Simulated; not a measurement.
# LiNb: one candidate of a structure search, part 3 of 3

The task: take a trial cell of LiNb to zero force and stress.

DFT PBE, scalar-relativistic, plane waves, PAW.

## 6. Spin check on a coarse mesh

The input, input.yaml:

```yaml
crystal:
  lattice:
    - [3.6741632645, 0.0, 0.0]
    - [0.0, 3.6741632645, 0.0]
    - [0.0, 0.0, 32.7764727805]
  atoms:
    - { symbol: Li, position: [0.0, 0.5, 0.3468745316] }
    - { symbol: Li, position: [0.5, 1.0, 0.2022998752] }
    - { symbol: Nb, position: [1.0, 0.0, 0.2745872034], spin: 1.0 }
    - { symbol: Nb, position: [0.5, 0.5, 0.2745872034], spin: 1.0 }
  periodic: [true, true, false]
basis:
  ecutwfc: 420
kpoints:
  mp_grid: { grid: [6, 6, 1] }
hamiltonian:
  xc: pbe
scf:
  occupations: { method: gaussian, width: 0.1 }
  lower_state_search: "off"
output:
  forces: true
  stress: true
  eigenvalues: true
  populations: true
magnetization:
  spin_polarized: true
```

Started as:

```
> dft run input.yaml --threads 1 --pin off --max-ram 2048MiB --backend cpu --events-out ev --progress --plain --runs-dir out
```

Log, cut to the lines that bear on the results:

```text
[...]
SCF converged after 16 iterations
Magnetization: 0.0000 μB (16.0000 up, 16.0000 down)
Absolute magnetization: 0.0000 μB (∫|ρ↑−ρ↓|, with the PAW one-centre terms)
Spin contamination: 0.0000 ħ² per cell (⟨S²⟩ above its minimum at these occupations)
[...]
        0.000000       0.000000       0.000000
  P = ½ c Tr σ = 0.0259 N/m
--- Band table (eV; the first three rows and the last of 20) ---
[... band rows left out ...]
[...]
  ° read free of the cell's end (the report's vacuum.weakly_bound_levels)
--- Löwdin populations: 4 sites ---
  site symbol       q [e]    m [muB]
     0     Li      2.5817    -0.0000
     1     Li      2.5817    -0.0000
     2     Nb     13.2916     0.0000
     3     Nb     13.2916     0.0000
  spilling = 0.007915 (of n_electrons = 32.000000)
```

It took 31 s on 1 thread of Arm Neoverse V1, shared host; peak memory 0.64 GiB.

Per atom:

```tsv
atom	Löwdin electrons
Li1	2.58
Li2	2.58
Nb3	13.29
Nb4	13.29
```

The Löwdin counts miss 0.25 of the 32 electrons, which the atomic orbitals do not span, so they are no charges.

The same cell is solved with trial moments on Nb. The largest site moment that stays is 0.00 μB and the cell's total 0.00 μB. The workflow keeps spin only above 0.25 μB on a site, so the next run goes without spin.

## 7. Final relaxation

The end of the coarse run is the new start.

The input, input.yaml:

```yaml
crystal:
  lattice:
    - [3.6741632645, 0.0, 0.0]
    - [0.0, 3.6741632645, 0.0]
    - [0.0, 0.0, 32.7764727805]
  atoms:
    - { symbol: Li, position: [0.0, 0.5, 0.3468745316] }
    - { symbol: Li, position: [0.5, 1.0, 0.2022998752] }
    - { symbol: Nb, position: [1.0, 0.0, 0.2745872034] }
    - { symbol: Nb, position: [0.5, 0.5, 0.2745872034] }
  periodic: [true, true, false]
basis:
  ecutwfc: 420
kpoints:
  mp_grid: { grid: [12, 12, 1] }
hamiltonian:
  xc: pbe
scf:
  occupations: { method: gaussian, width: 0.1 }
output:
  forces: true
  stress: true
  eigenvalues: true
  write_density: true
  write_potential: true
  elf: true
  volumetric_format: npy
relax:
  adjacent_minimum: "off"
  f_tol: 0.01
  max_steps: 80
  cell: { stress_2d_tol: 0.02 }
```

Started as:

```
> dft run input.yaml --threads 1 --pin off --max-ram 2048MiB --backend cpu --events-out ev --progress --plain --runs-dir out
```

Log:

```text
Warning: RAYON_NUM_THREADS=1 ignored (pool sized by the plan → 1); use --threads N
[... 9 set-up lines as earlier in the session ...]
Crystal: 4 atoms, lattice volume = 442.465 Å³
Basis set: ecut = 420 eV, 8661 PW (Γ), exchange–correlation on 50×50×450 points (8 copies of the dense FFT grid, shifted against one another)
Bands: 20, of which v1, the nominal top of the filled ones, is band 16 counted from 1 (15 counted from 0)
[... 1 set-up line as earlier in the session ...]
Space group: P4/nmm (ITA 129), of the structure as read, at distance tolerance 7.6e-5 Å
k-points: 28 of 144
[... 8 set-up lines as earlier in the session ...]
SCF iter   1: F=—  HF=-9510.650294 eV  |F-HF|=—  |Δ(HF+E_count)|=         —  Δρ=3.31e-3  dr2=4.00e-2  ethr=1.77e-3  ⟨swp⟩=10.8  Hψ=4119  notcnv=0
preconditioner: auto → LDOS  [metal: Δε(μ)=0.061 eV  Ē_g=2.707 eV  σ=0.100 eV  W_gap=0.33  n_scr=38 (ndim 8)  ℏωp=6.1 eV  f_vac=0.738  D(μ)=3.60/eV (n_scr^D=12)  β→1.0]
SCF iter   2: F=—  HF=-9510.649971 eV  |F-HF|=—  |Δ(HF+E_count)|=   3.23e-4  Δρ=7.14e-4  dr2=1.84e-3  ethr=1.25e-4  ⟨swp⟩=3.5  Hψ=1516  notcnv=0  defer=1
SCF iter   3: F=—  HF=-9510.650340 eV  |F-HF|=—  |Δ(HF+E_count)|=   3.69e-4  Δρ=2.41e-4  dr2=2.45e-4  ethr=5.76e-6  ⟨swp⟩=3.6  Hψ=1283  notcnv=0  defer=1
SCF iter   4: F=—  HF=-9510.650309 eV  |F-HF|=—  |Δ(HF+E_count)|=   3.12e-5  Δρ=3.84e-5  dr2=8.92e-6  ethr=7.66e-7  ⟨swp⟩=3.7  Hψ=1297  notcnv=0  defer=1
SCF iter   5: F=—  HF=-9510.650046 eV  |F-HF|=—  |Δ(HF+E_count)|=   2.63e-4  Δρ=1.56e-5  dr2=1.18e-6  ethr=2.79e-8  ⟨swp⟩=3.2  Hψ=1025  notcnv=0  defer=1
SCF iter   6: F=-9510.650046 eV  HF=-9510.650046 eV  |F-HF|=9.49e-9  |Δ(HF+E_count)|=   3.79e-7  Δρ=2.32e-6  dr2=2.93e-8  ethr=3.13e-10  ⟨swp⟩=19.2  Hψ=6608  notcnv=0
SCF 1 converged in 6 iterations: F = -9510.650046 eV  dr2 = 2.93e-8
relax step   1: F+E_penalty+E_count = -9510.65004596 eV  Δ(F+E_penalty+E_count) = +0.000e0 eV  max|allowed force component| = 1.562e-2 eV/Å  Δτ_max = 0.0000 Å  P = -0.030 N/m  Ω = 442.465 Å³  fix = [c, alpha, beta]  reactions: c +0.000 N/m  (6 SCF iters, dr2 threshold 1.00e-7 eV, accepted)
Crystal: 4 atoms, lattice volume = 442.405 Å³
[... 2 set-up lines as earlier in the session ...]
iter 1 solved again at ethr=7.87e-7 eV; its pass at ethr=3.10e-3 eV (dr2=2.52e-4 eV) is discarded
SCF iter   1: F=—  HF=-9510.650347 eV  |F-HF|=—  |Δ(HF+E_count)|=         —  Δρ=1.33e-4  dr2=2.54e-4  ethr=7.87e-7  ⟨swp⟩=3.2  Hψ=3501  notcnv=0
preconditioner: auto → LDOS  [metal: Δε(μ)=0.035 eV  Ē_g=2.710 eV  σ=0.100 eV  W_gap=0.19  n_scr=38 (ndim 8)  ℏωp=6.1 eV  f_vac=0.747  D(μ)=3.68/eV (n_scr^D=12)  β→1.0]
SCF iter   2: F=—  HF=-9510.650334 eV  |F-HF|=—  |Δ(HF+E_count)|=   1.37e-5  Δρ=5.65e-5  dr2=7.28e-5  ethr=7.87e-7  ⟨swp⟩=2.4  Hψ=732  notcnv=0
SCF iter   3: F=—  HF=-9510.650330 eV  |F-HF|=—  |Δ(HF+E_count)|=   3.52e-6  Δρ=1.18e-5  dr2=1.19e-6  ethr=2.28e-7  ⟨swp⟩=2.5  Hψ=734  notcnv=0
SCF iter   4: F=—  HF=-9510.650061 eV  |F-HF|=—  |Δ(HF+E_count)|=   2.69e-4  Δρ=1.41e-6  dr2=1.22e-8  ethr=4.77e-11  ⟨swp⟩=15.7  Hψ=6207  notcnv=0
iter 5 did not close the SCF: its close was put off until two iterations running show no level that it waits for move by more than its bar (scf_convergence_deferred on its scf_iter line)
SCF iter   5: F=-9510.650061 eV  HF=-9510.650061 eV  |F-HF|=7.59e-10  |Δ(HF+E_count)|=   3.24e-8  Δρ=5.07e-7  dr2=1.07e-9  ethr=3.81e-11  ⟨swp⟩=9.5  Hψ=4206  notcnv=0
SCF iter   6: F=-9510.650061 eV  HF=-9510.650061 eV  |F-HF|=8.99e-10  |Δ(HF+E_count)|=  3.27e-11  Δρ=9.29e-8  dr2=6.76e-11  ethr=3.35e-12  ⟨swp⟩=8.4  Hψ=3933  notcnv=0
SCF 2 converged in 6 iterations: F = -9510.650061 eV  dr2 = 6.76e-11
relax step   2: F+E_penalty+E_count = -9510.65006099 eV  Δ(F+E_penalty+E_count) = -1.504e-5 eV  max|allowed force component| = 1.459e-2 eV/Å  Δτ_max = 0.0104 Å  P = +0.003 N/m  Ω = 442.405 Å³  energy of the carried Pulay correction = +9.585e-7 eV  fix = [c, alpha, beta]  reactions: c +0.000 N/m  (6 SCF iters, dr2 threshold 1.53e-8 eV, accepted)
Crystal: 4 atoms, lattice volume = 442.350 Å³
iter 1 solved again at ethr=1.33e-7 eV; its pass at ethr=3.10e-3 eV (dr2=4.27e-5 eV) is discarded
SCF iter   1: F=—  HF=-9510.650407 eV  |F-HF|=—  |Δ(HF+E_count)|=         —  Δρ=6.35e-5  dr2=4.51e-5  ethr=1.33e-7  ⟨swp⟩=3.5  Hψ=3546  notcnv=0
preconditioner: auto → LDOS  [metal: Δε(μ)=0.036 eV  Ē_g=2.703 eV  σ=0.100 eV  W_gap=0.20  n_scr=38 (ndim 8)  ℏωp=6.1 eV  f_vac=0.747  D(μ)=3.72/eV (n_scr^D=12)  β→1.0]
SCF iter   2: F=—  HF=-9510.650400 eV  |F-HF|=—  |Δ(HF+E_count)|=   6.80e-6  Δρ=2.57e-5  dr2=1.11e-5  ethr=1.33e-7  ⟨swp⟩=2.5  Hψ=773  notcnv=0
SCF iter   3: F=—  HF=-9510.650135 eV  |F-HF|=—  |Δ(HF+E_count)|=   2.65e-4  Δρ=5.64e-6  dr2=2.42e-7  ethr=3.47e-8  ⟨swp⟩=2.6  Hψ=714  notcnv=0
iter 4 did not close the SCF: its close was put off until two iterations running show no level that it waits for move by more than its bar (scf_convergence_deferred on its scf_iter line)
SCF iter   4: F=-9510.650135 eV  HF=-9510.650135 eV  |F-HF|=8.41e-9  |Δ(HF+E_count)|=   2.49e-7  Δρ=1.09e-6  dr2=7.43e-9  ethr=4.16e-11  ⟨swp⟩=14.0  Hψ=5634  notcnv=0
iter 5 did not close the SCF: its close was put off until two iterations running show no level that it waits for move by more than its bar (scf_convergence_deferred on its scf_iter line)
SCF iter   5: F=-9510.650135 eV  HF=-9510.650135 eV  |F-HF|=1.14e-9  |Δ(HF+E_count)|=   1.02e-8  Δρ=3.13e-7  dr2=4.53e-10  ethr=2.32e-11  ⟨swp⟩=9.1  Hψ=4126  notcnv=0
SCF iter   6: F=-9510.650135 eV  HF=-9510.650135 eV  |F-HF|=2.47e-10  |Δ(HF+E_count)|=   1.05e-9  Δρ=4.30e-8  dr2=1.28e-11  ethr=1.42e-12  ⟨swp⟩=7.6  Hψ=3639  notcnv=0
SCF 3 converged in 6 iterations: F = -9510.650135 eV  dr2 = 1.28e-11
relax step   3: F+E_penalty+E_count = -9510.65013488 eV  Δ(F+E_penalty+E_count) = -7.389e-5 eV  max|allowed force component| = 1.349e-4 eV/Å  Δτ_max = 0.0051 Å  P = +0.000 N/m  Ω = 442.350 Å³  energy of the carried Pulay correction = +1.843e-6 eV  fix = [c, alpha, beta]  reactions: c +0.000 N/m  (6 SCF iters, dr2 threshold 1.33e-8 eV, accepted)
[... 1 set-up line as earlier in the session ...]
iter 1 solved again at ethr=2.83e-6 eV; its pass at ethr=3.10e-3 eV (dr2=9.06e-4 eV) is discarded
SCF iter   1: F=—  HF=-9510.650401 eV  |F-HF|=—  |Δ(HF+E_count)|=         —  Δρ=1.25e-6  dr2=5.31e-9  ethr=2.83e-6  ⟨swp⟩=5.1  Hψ=6130  notcnv=0
eigensolver tolerance schedule: the retry pair's looser diagonalisation over-reported the residual by 170662.91 of it (diagonalisation noise at an unbounded share of the residual, at the tolerance the schedule requests for it); recorded, not acted on — ethr = c·dr2/N_el stays at c = 1.0e-1
preconditioner: auto → LDOS  [metal: Δε(μ)=0.036 eV  Ē_g=2.704 eV  σ=0.100 eV  W_gap=0.20  n_scr=38 (ndim 8)  ℏωp=6.1 eV  f_vac=0.747  D(μ)=3.71/eV (n_scr^D=12)  β→1.0]
SCF iter   2: F=—  HF=-9510.650133 eV  |F-HF|=—  |Δ(HF+E_count)|=   2.68e-4  Δρ=1.58e-6  dr2=8.52e-9  ethr=1.66e-11  ⟨swp⟩=7.2  Hψ=2509  notcnv=0
SCF iter   3: F=—  HF=-9510.650133 eV  |F-HF|=—  |Δ(HF+E_count)|=  1.75e-10  Δρ=6.25e-7  dr2=1.34e-9  ethr=1.66e-11  ⟨swp⟩=3.6  Hψ=1160  notcnv=0
SCF iter   4: F=—  HF=-9510.650133 eV  |F-HF|=—  |Δ(HF+E_count)|=  7.82e-11  Δρ=4.45e-7  dr2=7.35e-10  ethr=4.18e-12  ⟨swp⟩=1.9  Hψ=690  notcnv=0
SCF iter   5: F=—  HF=-9510.650133 eV  |F-HF|=—  |Δ(HF+E_count)|=  7.28e-12  Δρ=3.81e-7  dr2=5.37e-10  ethr=2.30e-12  ⟨swp⟩=1.8  Hψ=632  notcnv=0
SCF iter   6: F=—  HF=-9510.650133 eV  |F-HF|=—  |Δ(HF+E_count)|=  6.73e-11  Δρ=2.19e-7  dr2=1.77e-10  ethr=1.68e-12  ⟨swp⟩=2.2  Hψ=801  notcnv=0
SCF iter   7: F=—  HF=-9510.650133 eV  |F-HF|=—  |Δ(HF+E_count)|=  3.27e-11  Δρ=3.27e-8  dr2=3.46e-12  ethr=1.00e-12  ⟨swp⟩=3.6  Hψ=1198  notcnv=0
SCF iter   8: F=—  HF=-9510.650133 eV  |F-HF|=—  |Δ(HF+E_count)|=  3.64e-12  Δρ=3.68e-8  dr2=4.38e-12  ethr=1.00e-12  ⟨swp⟩=11.9  Hψ=3601  notcnv=0
SCF iter   9: F=—  HF=-9510.650133 eV  |F-HF|=—  |Δ(HF+E_count)|=  1.82e-11  Δρ=6.04e-8  dr2=1.21e-11  ethr=1.00e-12  ⟨swp⟩=1.0  Hψ=560  notcnv=0  recentre
SCF iter  10: F=-9510.650133 eV  HF=-9510.650133 eV  |F-HF|=7.46e-11  |Δ(HF+E_count)|=  7.28e-12  Δρ=5.87e-9  dr2=8.33e-14  ethr=1.00e-12  ⟨swp⟩=6.5  Hψ=2856  notcnv=0
SCF 4 converged in 10 iterations: F = -9510.650133 eV  dr2 = 8.33e-14
relax step   4: F+E_penalty+E_count = -9510.65013324 eV  Δ(F+E_penalty+E_count) = +1.638e-6 eV  max|allowed force component| = 1.350e-4 eV/Å  Δτ_max = 0.0000 Å  P = +0.000 N/m  Ω = 442.350 Å³  fix = [c, alpha, beta]  reactions: c +0.000 N/m  stress off target by 4.36e-4 N/m on what of the cell is left free  SCF on the basis re-selected at this cell (its energy is not comparable with the rows above)  (10 SCF iters)
basis re-selected at this cell: Δ(F+E_penalty+E_count) = +1.638e-6 eV, ΔP = +0.000 N/m vs the last step (what re-selecting the basis moved, of the pressure what is left beyond the Pulay correction that the steps carried, after the strain that the cell walked since its last selection, with what the two solves' SCF thresholds leave and, on support functions, any second-order correction that the steps lacked; it is no measure of the basis error at this ecutwfc). This SCF's stress stands 4.36e-4 N/m from its target on what of the cell is left free (relax.cell.stress_2d_tol is 2.00e-2 N/m) and its largest allowed force component is 1.35e-4 eV/Å (relax.f_tol is 1.00e-2 eV/Å): within both
SCF converged after 10 iterations
Free energy (F): -9510.650133 eV
Harris-Foulkes:  -9510.650133 eV  (|F-HF|=7.46e-11)
Internal energy: -9510.631581 eV  (E = F + TS)
E sigma→0 (E₀):  -9510.640857 eV
Entropy (-TS):   -0.018552 eV (-4.638 meV/atom)
Fermi energy:    -1.900061 eV
--- Per-component energies (eV) ---
  E_band       = -854.818739
  E_kinetic    = 832.278097
  E_local      = -49892.028948  (includes V_loc(G=0)·N_el)
  E_nonlocal   = 178.182908
  E_hartree    = 24359.029803
  E_xc         = -368.957288
  E_vxc        = -448.858083  (∫ρ·V_xc dr)
  E_paw        = -6190.309624  (= ΣΔE_a)
  E_vpaw       = -242.452373  (= ΣTr[D̂ρ^β])
  E_aug_tail   = 0.000041  (compensation charges beyond the density's cutoff)
  E_ewald      = 21571.173430
  E_smearing   = -0.018552  (= −TS)
  E_closure    = -0.000000  (closes the sum)
  Σ components = -9510.650133   (vs F -9510.650133, Δ=0.00e0)
--- Forces (eV/Å), atoms counted from 1 ---
  atom   1  Li     0.00000000     0.00000000    -0.00013504
  atom   2  Li     0.00000000     0.00000000     0.00013504
  atom   3  Nb     0.00000000     0.00000000     0.00000000
  atom   4  Nb     0.00000000     0.00000000    -0.00000000
  max |Σ_I F_I| component: 5.20e-18 eV/Å
--- 2D stress c σ (N/m, compression-positive) ---
        0.000436       0.000000       0.000000
        0.000000       0.000436       0.000000
        0.000000       0.000000       0.000000
  P = ½ c Tr σ = 0.0004 N/m
--- Band table (eV; the first three rows and the last of 28) ---
  k-point 0: bands = ["-56.6326", "-56.0482", "-48.9281", "-48.9280", "-33.3291", "-33.3291", "-32.7001", "-32.1938", "-31.6119", "-31.6119", "-6.4863", "-6.1321", "-4.8410", "-4.1208", "-3.6446", "-2.7097", "-2.7097", "-1.7821", "-1.1890", "0.0830"]
  k-point 1: bands = ["-56.6228", "-56.0583", "-48.9281", "-48.9279", "-33.3064", "-33.3030", "-32.6913", "-32.2023", "-31.6491", "-31.6450", "-6.3649", "-6.0185", "-4.7265", "-4.0489", "-3.6110", "-2.7499", "-2.6543", "-1.7079", "-1.1763", "0.1594"]
  k-point 2: bands = ["-56.5940", "-56.0879", "-48.9279", "-48.9278", "-33.2388", "-33.2261", "-32.6655", "-32.2270", "-31.7563", "-31.7412", "-6.0150", "-5.6861", "-4.3870", "-3.8329", "-3.5201", "-2.8501", "-2.4893", "-1.4899 (-1.4899°)", "-1.1437", "0.0908"]
  k-point 27: bands = ["-56.3348", "-56.3348", "-48.9269", "-48.9269", "-33.6379", "-33.6379", "-32.4344", "-32.4344", "-31.4172", "-31.4172", "-4.4955", "-4.4955", "-3.8028", "-3.8028", "-1.8692", "-1.8692", "-0.0097", "-0.0097", "0.1974", "0.1974"]
  ° read free of the cell's end (the report's vacuum.weakly_bound_levels)
--- Relaxed structure (3 steps of the walk, 3 accepted, 1 SCFs on fresh bases) ---
  F+E_penalty+E_count = -9510.65013324 eV   max|allowed force component| = 1.350e-4 eV/Å   (the final SCF, on the basis selected at the relaxed cell)
  cell:  # Å, volume = 442.3498 Å³
    - [3.673684084840031, 2.9019455031835372e-36, 0.0]
    - [2.9019455031835372e-36, 3.673684084840031, 0.0]
    - [0.0, 0.0, 32.7764727805]
  atoms:
    - { symbol: Li, position: [-2.544125125863424e-35, 0.5, 0.34671273211649645] }
    - { symbol: Li, position: [0.5, 1.0, 0.20246167468350348] }
    - { symbol: Nb, position: [1.0, 3.276136983003202e-36, 0.2745872034] }
    - { symbol: Nb, position: [0.5, 0.5, 0.2745872034] }
```

It took 1.7 min on 1 thread of Arm Neoverse V1, shared host; peak memory 0.65 GiB.

Step by step:

```tsv
step	energy from step 1 (eV/cell)	largest force component (eV/Å)	area (Å²)
1	0.0000	0.0156	13.499
2	0.0000	0.0146	13.498
3	-0.0001	0.0001	13.496
4	-0.0001	0.0001	13.496
```

Step 1 is the start. The plane-wave basis is chosen anew at step 4, where the geometry repeats and the energy can jump.

```tsv
	before	after
a (Å)	3.674	3.674
b (Å)	3.674	3.674
γ (°)	90.0	90.0
area (Å²/atom)	3.37	3.37
thickness between outermost nuclei (Å)	4.74	4.73
shortest distance (Å)	2.598	2.598
layer group	p4/nmm (No. 64)	p4/nmm (No. 64)
```

Density in a lattice plane of the grid's cell (edges 3.67 and 32.78 Å, at 0.000 of the third edge), which holds Li and Nb.

Ten even steps from '0' (0.00 e/Å³) to '9' (8.08 e/Å³):
```
000000
000000
000000
000000
000000
000000
000000
000000
000000
000000
000000
000000
000000
100000
100000
000900
000000
000000
000000
000000
```
Columns run along the first of these edges and rows up along the second, over one cell in 6 and 20 even steps from the bottom left corner. Atoms in the plane (fractional): Li at (0.50, 0.20), Nb at (0.00, 0.27).

ELF in the same plane.

Ten even steps from '0' (0.00) to '9' (1.00):
```
000000
000000
000000
000000
000000
000000
000000
000000
000000
000000
000000
221112
554445
622422
623632
532923
210001
000000
000000
000000
```
Columns run along the first of these edges and rows up along the second, over one cell in 6 and 20 even steps from the bottom left corner. Atoms in the plane (fractional): Li at (0.50, 0.20), Nb at (0.00, 0.27).

Both are smooth fields of the valence electrons: close to the nuclei they are not physical.

The highest ELF values outside the cores: 0.62 beside Li, off the lines to its neighbours, 1.4 Å from Li; 0.61 between the atoms, 1.8 Å from Li.

## 8. Results

The summary covers parts 1 to 3. Changes of volume or cell count from the first structure of part 1.

```
                              quantity                                value
symmetry at the end (tolerance 0.05 Å)          layer group p4/nmm (No. 64)
                          relaxed cell  a = 3.674 Å, b = 3.674 Å, γ = 90.0°
                                  area                         3.37 Å²/atom
    thickness between outermost nuclei                               4.73 Å
              energy over the elements                        +0.83 eV/atom
                       gap on the mesh                         none (metal)
```

What this shows: The layer group p4/nmm (No. 64) is kept, and the area per atom shrinks by 55.0 % from the first guess. With a positive formation energy it can't be a ground state. No finished test with a distortion of lower symmetry is shown, so the end may be a saddle point. Other magnetic orders were not searched. The last relaxation has no spin, and with this many d or unpaired electrons a magnetic state may lie lower.
